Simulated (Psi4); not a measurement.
**HF/3-21G run of C2H4BrCl (1-bromo-1-chloroethane)**

Aim: the energy change on altering one bond length of C2H4BrCl (1-bromo-1-chloroethane) at HF/3-21G, from 2 runs. 

The calculation is run with Psi4 1.11.

1 further run of the same task is left out (set aside as unsound or not needed).

## Step 1: The molecule

C2H4BrCl: 8 atoms, total charge 0, spin state singlet. SMILES: `CC(Cl)Br`. Geometry: relaxed at PBE0-D4/def2-TZVP.

Bond lengths: C1–C2 1.503 Å, C2–Cl3 1.770 Å, C2–Br4 1.948 Å, C1–H5 1.090 Å, C1–H6 1.091 Å, C1–H7 1.092 Å, C2–H8 1.086 Å. Some angles: C1–C2–Cl3 111.2°, C1–C2–Br4 110.6°, Cl3–C2–Br4 110.6°, C1–C2–H8 112.9°, Cl3–C2–H8 106.6°, Br4–C2–H8 104.7°, C2–C1–H5 110.7°, C2–C1–H6 109.8°, C2–C1–H7 109.4°, H5–C1–H6 109.0°.

## Step 2: The energy at HF/3-21G

c2h4brcl.xyz

```xyz
8
C2H4BrCl
C      0.165300     0.812500     0.022800
C     -0.091600    -0.665200     0.116100
Cl     1.308100    -1.595600    -0.439400
Br    -1.682700    -1.150500    -0.897800
H      0.352400     1.105700    -1.010200
H     -0.699500     1.363100     0.396600
H      1.039500     1.067300     0.626000
H     -0.299600    -0.994300     1.130100
```

run.py

```python
import psi4

psi4.set_memory('1600 MB')
psi4.set_num_threads(1)
psi4.core.set_output_file('output.dat', False)

with open('c2h4brcl.xyz') as f:
    atoms = ''.join(f.readlines()[2:])
m = psi4.geometry('0 1\n' + atoms + 'symmetry c1')

psi4.set_options(dict(basis='3-21G', reference='rhf', puream=True, e_convergence=1e-09, d_convergence=1e-08, scf_type='pk'))

e, wfn = psi4.energy("scf", molecule=m, return_wfn=True)
psi4.oeprop(wfn, "DIPOLE", "MAYER_INDICES", "LOWDIN_CHARGES", title="SCF")
print(f'total energy {e:.8f} hartree = {e * 27.211386:.5f} eV')
for k, v in sorted(psi4.core.scalar_variables().items()):
    print(f'{k:45s} {v:18.10f}')
```

Command:

```bash
$ python run.py
```

output.dat, cut to the lines that bear on the results:

```text
[...]
  Running in c1 symmetry.
[...]
  Nuclear repulsion =  318.354949500093767
[...]
  Multiplicity = 1
[...]
  Nalpha       = 34
  Nbeta        = 34
[...]
    Number of basis functions: 61
[...]
   @RHF iter   1: -3094.84676756271665   -1.76099e+00   7.66251e-03 DIIS/ADIIS
[...]
   @RHF iter  11: -3094.97018009882004   -9.09495e-12   6.37428e-09 DIIS
[...]
    Orbital Energies [Eh]
    ---------------------
    Doubly Occupied:
       1A   -486.783196     2A   -104.109018     3A    -64.791107
       4A    -57.979614     5A    -57.977624     6A    -57.977580
       7A    -11.309519     8A    -11.197552     9A    -10.505162
      10A     -9.783177    11A     -7.969029    12A     -7.964344
      13A     -7.964256    14A     -7.365223    15A     -7.354241
      16A     -7.354105    17A     -3.094999    18A     -3.090242
      19A     -3.090118    20A     -3.077635    21A     -3.077633
      22A     -1.192897    23A     -1.049299    24A     -0.990732
      25A     -0.831986    26A     -0.667558    27A     -0.625664
      28A     -0.596629    29A     -0.543754    30A     -0.514087
      31A     -0.455397    32A     -0.441173    33A     -0.407240
      34A     -0.403517
[...]
  @RHF Final Energy: -3094.97018009882004
   => Energetics <=
    Nuclear Repulsion Energy =            318.3549495000937668
    One-Electron Energy =               -4941.5796418294557952
    Two-Electron Energy =                1528.2545122305421046
    Total Energy =                      -3094.9701800988204923
[...]
 Multipole Moments:
 ------------------------------------------------------------------------------------
     Multipole            Electronic (a.u.)      Nuclear  (a.u.)        Total (a.u.)
 ------------------------------------------------------------------------------------
 L = 1.  Multiply by 2.5417464519 to convert [e a0] to [Debye]
 Dipole X            :        -10.0907283            9.9704151           -0.1203132
 Dipole Y            :         -7.1839106            7.9326166            0.7487059
 Dipole Z            :         -5.1515750            5.7524128            0.6008378
 Magnitude           :                                                    0.9674926
[...]
```

On the terminal:

```text
total energy -3094.97018010 hartree = -84218.42823 eV
CURRENT ENERGY                                  -3094.9701800988
CURRENT REFERENCE ENERGY                        -3094.9701800988
DD SOLVATION ENERGY                                 0.0000000000
HF KINETIC ENERGY                                3102.6938954555
HF POTENTIAL ENERGY                             -6197.6640755543
HF TOTAL ENERGY                                 -3094.9701800988
HF VIRIAL RATIO                                     1.9975106422
NUCLEAR REPULSION ENERGY                          318.3549495001
ONE-ELECTRON ENERGY                             -4941.5796418295
PCM POLARIZATION ENERGY                             0.0000000000
PE ENERGY                                           0.0000000000
SCF ITERATION ENERGY                            -3094.9701800988
SCF ITERATIONS                                     11.0000000000
SCF TOTAL ENERGY                                -3094.9701800988
TWO-ELECTRON ENERGY                              1528.2545122305
```

Wall time 1.5 s (1 thread of Intel Xeon 6975P-C (Granite Rapids), shared host); peak memory 0.22 GiB.

## Step 3: The distorted shape, same level

input.in

```
memory 1.6 GB

molecule mol {
  0 1
  C      0.473583     2.585759    -0.089161
  C     -0.091600    -0.665200     0.116100
  Cl     1.308100    -1.595600    -0.439400
  Br    -1.682700    -1.150500    -0.897800
  H      0.660683     2.878959    -1.122161
  H     -0.391217     3.136359     0.284639
  H      1.347783     2.840559     0.514039
  H     -0.299600    -0.994300     1.130100
  units angstrom
  symmetry c1
}

set globals {
  basis         3-21G
  puream        true
  e_convergence 1e-09
  d_convergence 1e-08
  scf_type      pk
}

energy('scf')
print_variables()
```

Command:

```bash
$ psi4 -n 1 input.in input.out
```

input.out, cut to the lines that bear on the results:

```text
[...]
  Running in c1 symmetry.
[...]
  Nuclear repulsion =  279.062271350198216
[...]
  Multiplicity = 1
[...]
  Nalpha       = 34
  Nbeta        = 34
[...]
    Number of basis functions: 61
[...]
   @RHF iter   1: -3094.38047845159917   -2.10347e+00   1.06447e-02 ADIIS/DIIS
[...]
   @RHF iter  13: -3094.71124244135945   -8.18545e-12   2.92441e-09 DIIS
[...]
    Orbital Energies [Eh]
    ---------------------
    Doubly Occupied:
       1A   -486.773879     2A   -104.100103     3A    -64.782022
       4A    -57.970390     5A    -57.968505     6A    -57.968458
       7A    -11.307856     8A    -11.275159     9A    -10.497168
      10A     -9.774780    11A     -7.961034    12A     -7.956274
      13A     -7.956186    14A     -7.356627    15A     -7.345980
      16A     -7.345676    17A     -3.086195    18A     -3.081742
      19A     -3.081308    20A     -3.069478    21A     -3.069469
      22A     -1.153617    23A     -1.014802    24A     -0.968920
      25A     -0.824741    26A     -0.610163    27A     -0.609599
      28A     -0.591617    29A     -0.527498    30A     -0.501754
      31A     -0.436452    32A     -0.409012    33A     -0.394634
      34A     -0.281137
[...]
  @RHF Final Energy: -3094.71124244135945
   => Energetics <=
    Nuclear Repulsion Energy =            279.0622713501982162
    One-Electron Energy =               -4863.4425546164584375
    Two-Electron Energy =                1489.6690408249010034
    Total Energy =                      -3094.7112424413594454
[...]
 Multipole Moments:
 ------------------------------------------------------------------------------------
     Multipole            Electronic (a.u.)      Nuclear  (a.u.)        Total (a.u.)
 ------------------------------------------------------------------------------------
 L = 1.  Multiply by 2.5417464519 to convert [e a0] to [Debye]
 Dipole X            :        -10.9782667           11.0199320            0.0416653
 Dipole Y            :        -12.3613967           13.9694892            1.6080925
 Dipole Z            :         -4.8419432            5.3712534            0.5293102
 Magnitude           :                                                    1.6934777
[...]
```

Run time: 1.4 s. Hardware: 1 thread of Intel Xeon 6975P-C (Granite Rapids), shared host; peak memory 0.22 GiB.

## Step 4: What came out

Level: HF/3-21G.

| quantity | value |
| --- | --- |
| first shape: total energy | -3094.97018 Eh |
| first shape: dipole moment | 2.46 D |
| first shape: HOMO energy | -10.98 eV |
| first shape: LUMO energy | 3.72 eV |
| first shape: HOMO–LUMO gap | 14.70 eV |
| distorted shape: total energy | -3094.71124 Eh |
| distorted shape: dipole moment | 4.30 D |
| distorted shape: HOMO energy | -7.65 eV |
| distorted shape: LUMO energy | -1.11 eV |
| distorted shape: HOMO–LUMO gap | 6.54 eV |
| energy change with the C1–C2 bond stretched from 1.503 to 3.306 Å | 7.046 eV |

One bond (distorted shape) is far stretched, which a spin-restricted single reference describes badly; a broken-symmetry solution may lie lower. With the C1–C2 bond stretched from 1.503 to 3.306 Å the energy rises by 7.05 eV (162 kcal/mol). The first shape isn't relaxed at this level, so the change isn't measured from a minimum. A restricted reference can't describe the breaking bond well at this length.
